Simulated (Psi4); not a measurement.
# PBE0/6-31G(d) (spherical functions) run of AlBH2OF2 (SMILES O[B](F)[AlH][F])

What is the vertical singlet–triplet gap of AlBH2OF2 at PBE0/6-31G* (spherical functions)? 

The results are computed with Psi4 1.11.

## 1. Starting point

AlBH2OF2 has 7 atoms, charge 0, and is taken as a singlet. SMILES: `O[B](F)[AlH][F]`. The shape is that of a PBE0-D4/def2-TZVP optimisation. This is one conformer, not always the lowest.

Bond lengths: O1–B2 1.351 Å, B2–F3 1.331 Å, B2–Al4 2.153 Å, Al4–F5 1.661 Å, O1–H6 0.961 Å, Al4–H7 1.580 Å. Angles: O1–B2–F3 115.5°, O1–B2–Al4 122.4°, F3–B2–Al4 122.1°, B2–Al4–F5 111.0°, B2–O1–H6 113.4°, B2–Al4–H7 132.2°, F5–Al4–H7 116.8°.

## 2. A single-point energy at PBE0/6-31G(d) (spherical functions)

albf2h2o.inp

```
memory 2200 MB

molecule {
  0 1
  O      0.462300    -0.166500     1.769000
  B      0.511800    -0.675600     0.519100
  F      1.170800    -1.824800     0.394500
  Al    -0.411500     0.301600    -1.162100
  F     -1.152700     1.713100    -0.697800
  H     -0.019900     0.662300     1.825000
  H     -0.499600    -0.078200    -2.693300
  symmetry c1
  no_reorient
  no_com
}

set {
  basis                6-31G*
  reference            rks
  puream               true
  e_convergence        1e-09
  d_convergence        1e-08
  scf_type             pk
  dft_radial_points    99
  dft_spherical_points 590
}

result, w = energy('pbe0', return_wfn=True)
oeprop(w, 'LOWDIN_CHARGES', 'QUADRUPOLE', 'MAYER_INDICES')
```

Run with:

```sh
$ psi4 -i albf2h2o.inp -o albf2h2o.out -n 1
```

albf2h2o.out:

```text
[...]
  Running in c1 symmetry.
[...]
  Nuclear repulsion =  190.104529715395842
[...]
  Multiplicity = 1
[...]
  Nalpha       = 23
  Nbeta        = 23
[...]
    Number of basis functions: 78
[...]
   @RKS iter   1:  -542.92782849173159   -7.16968e-01   9.00157e-03 DIIS/ADIIS
[...]
   @RKS iter  11:  -543.10482284522755   -2.95586e-12   4.75001e-09 DIIS
[...]
    Orbital Energies [Eh]
    ---------------------
    Doubly Occupied:
       1A    -56.167749     2A    -24.775932     3A    -24.737271
       4A    -19.251909     5A     -6.849439     6A     -4.196059
       7A     -2.730038     8A     -2.724222     9A     -2.720875
      10A     -1.231343    11A     -1.163857    12A     -1.072315
      13A     -0.606299    14A     -0.529976    15A     -0.483966
      16A     -0.466226    17A     -0.453846    18A     -0.428122
      19A     -0.411495    20A     -0.410085    21A     -0.375748
      22A     -0.369178    23A     -0.281738
[...]
  @RKS Final Energy:  -543.10482284522755
   => Energetics <=
    Nuclear Repulsion Energy =            190.1045297153958415
    One-Electron Energy =               -1133.1443933610344175
    Two-Electron Energy =                 439.8541883431569772
    DFT Exchange-Correlation Energy =     -39.9191475427459253
    Empirical Dispersion Energy =           0.0000000000000000
    VV10 Nonlocal Energy =                  0.0000000000000000
    Total Energy =                       -543.1048228452275453
[...]
 Multipole Moments:
 ------------------------------------------------------------------------------------
     Multipole            Electronic (a.u.)      Nuclear  (a.u.)        Total (a.u.)
 ------------------------------------------------------------------------------------
 L = 1.  Multiply by 2.5417464519 to convert [e a0] to [Debye]
 Dipole X            :         -1.1926195            1.0418060           -0.1508135
 Dipole Y            :          2.5230118           -2.2873245            0.2356872
 Dipole Z            :          3.6577064           -3.6997058           -0.0419995
 Magnitude           :                                                    0.2829437
 L = 2.  Multiply by 1.3450342976 to convert [e a0^2] to [Debye ang]
 Quadrupole XX       :       -130.9543473          106.2969989          -24.6573484
 Quadrupole XY       :        150.1406362         -146.1731830            3.9674532
[...]
```

Wall time 11 s (1 thread of Intel Xeon 6975P-C (Granite Rapids), shared host); peak memory 0.98 GiB.

## 3. The triplet: energy and gradient at UPBE0/6-31G(d) (spherical functions)

albf2h2o.xyz

```xyz
7
AlBF2H2O
O      0.462300    -0.166500     1.769000
B      0.511800    -0.675600     0.519100
F      1.170800    -1.824800     0.394500
Al    -0.411500     0.301600    -1.162100
F     -1.152700     1.713100    -0.697800
H     -0.019900     0.662300     1.825000
H     -0.499600    -0.078200    -2.693300
```

albf2h2o_ase.py

```python
import numpy as np
from ase.calculators.psi4 import Psi4
from ase.io import read

atoms = read('albf2h2o.xyz')
calc = Psi4(atoms=atoms, method='pbe0', basis='6-31G*', memory='2200MB', num_threads=1, charge=0, multiplicity=3, label='calc', reference='uks')
calc.psi4.set_options({'puream': True, 'e_convergence': 1e-09, 'd_convergence': 1e-08, 'scf_type': 'pk', 'dft_radial_points': 99, 'dft_spherical_points': 590, 'maxiter': 100})
atoms.calc = calc

forces = atoms.get_forces()
print(f'energy: {atoms.get_potential_energy():.6f} eV')
print('forces / eV A^-1')
print(np.round(forces, 5))
```

Run with:

```sh
$ python albf2h2o_ase.py
```

calc.dat, shortened:

```text
[...]
  Running in c1 symmetry.
[...]
  Nuclear repulsion =  190.104529715395870
[...]
  Multiplicity = 3
[...]
  Nalpha       = 24
  Nbeta        = 22
[...]
    Number of basis functions: 78
[...]
   @UKS iter   1:  -542.80237568942653   -5.91515e-01   8.73528e-03 ADIIS/DIIS
[...]
   @UKS iter  14:  -542.97167147709979   -1.27329e-11   9.57936e-09 DIIS
[...]
   @S^2 Observed:                2.002505398E+00
[...]
  @UKS Final Energy:  -542.97167147709979
   => Energetics <=
    Nuclear Repulsion Energy =            190.1045297153958700
    One-Electron Energy =               -1132.0910242339405158
    Two-Electron Energy =                 438.8802609923562272
    DFT Exchange-Correlation Energy =     -39.8654379509113141
    Empirical Dispersion Energy =           0.0000000000000000
    VV10 Nonlocal Energy =                  0.0000000000000000
    Total Energy =                       -542.9716714770997896
[...]
 Multipole Moments:
 ------------------------------------------------------------------------------------
     Multipole            Electronic (a.u.)      Nuclear  (a.u.)        Total (a.u.)
 ------------------------------------------------------------------------------------
 L = 1.  Multiply by 2.5417464519 to convert [e a0] to [Debye]
 Dipole X            :          0.5889765           -0.5732381            0.0157383
 Dipole Y            :         -0.9114692            0.9464908            0.0350216
 Dipole Z            :          0.2048376           -0.0166682            0.1881693
 Magnitude           :                                                    0.1920466
[...]
  -Total Gradient:
     Atom            X                  Y                   Z
    ------   -----------------  -----------------  -----------------
       1        0.009453686908    -0.014767389079     0.003328205973
       2       -0.017867822041     0.025420727883    -0.013381576869
       3        0.005139318694    -0.002482749333     0.017901608854
       4        0.003507522003    -0.004099750565     0.005198934726
       5        0.000655380704    -0.003723496768    -0.007697252937
       6        0.003331942734    -0.007466130140    -0.005472934630
       7       -0.004263797638     0.007189288284     0.000086008153
[...]
```

On the terminal:

```text
energy: -14775.011753 eV
forces / eV A^-1
[[-0.48613  0.75937 -0.17114]
 [ 0.9188  -1.30719  0.68811]
 [-0.26427  0.12767 -0.92054]
 [-0.18036  0.21082 -0.26734]
 [-0.0337   0.19147  0.39581]
 [-0.17134  0.38392  0.28143]
 [ 0.21925 -0.36969 -0.00442]]
```

Wall time 19 s (1 thread of Intel Xeon 6975P-C (Granite Rapids), shared host); peak memory 0.99 GiB.

## 4. Results

At PBE0/6-31G* (spherical functions):

| quantity | value |
| --- | --- |
| singlet: total energy | -543.10482 Eh |
| singlet: dipole moment | 0.72 D |
| singlet: HOMO energy | -7.67 eV |
| singlet: LUMO energy | -1.84 eV |
| singlet: HOMO–LUMO gap | 5.83 eV |
| triplet: total energy | -542.97167 Eh |
| triplet: dipole moment | 0.49 D |
| triplet: HOMO energy (highest over α and β) | -4.44 eV |
| triplet: ⟨S²⟩ | 2.003 |
| triplet: largest force on an atom | 1.740 eV/Å |
| vertical energy of the triplet above the singlet | 3.623 eV |

What this shows: At this shape the triplet lies 3.62 eV (84 kcal/mol) above the singlet.
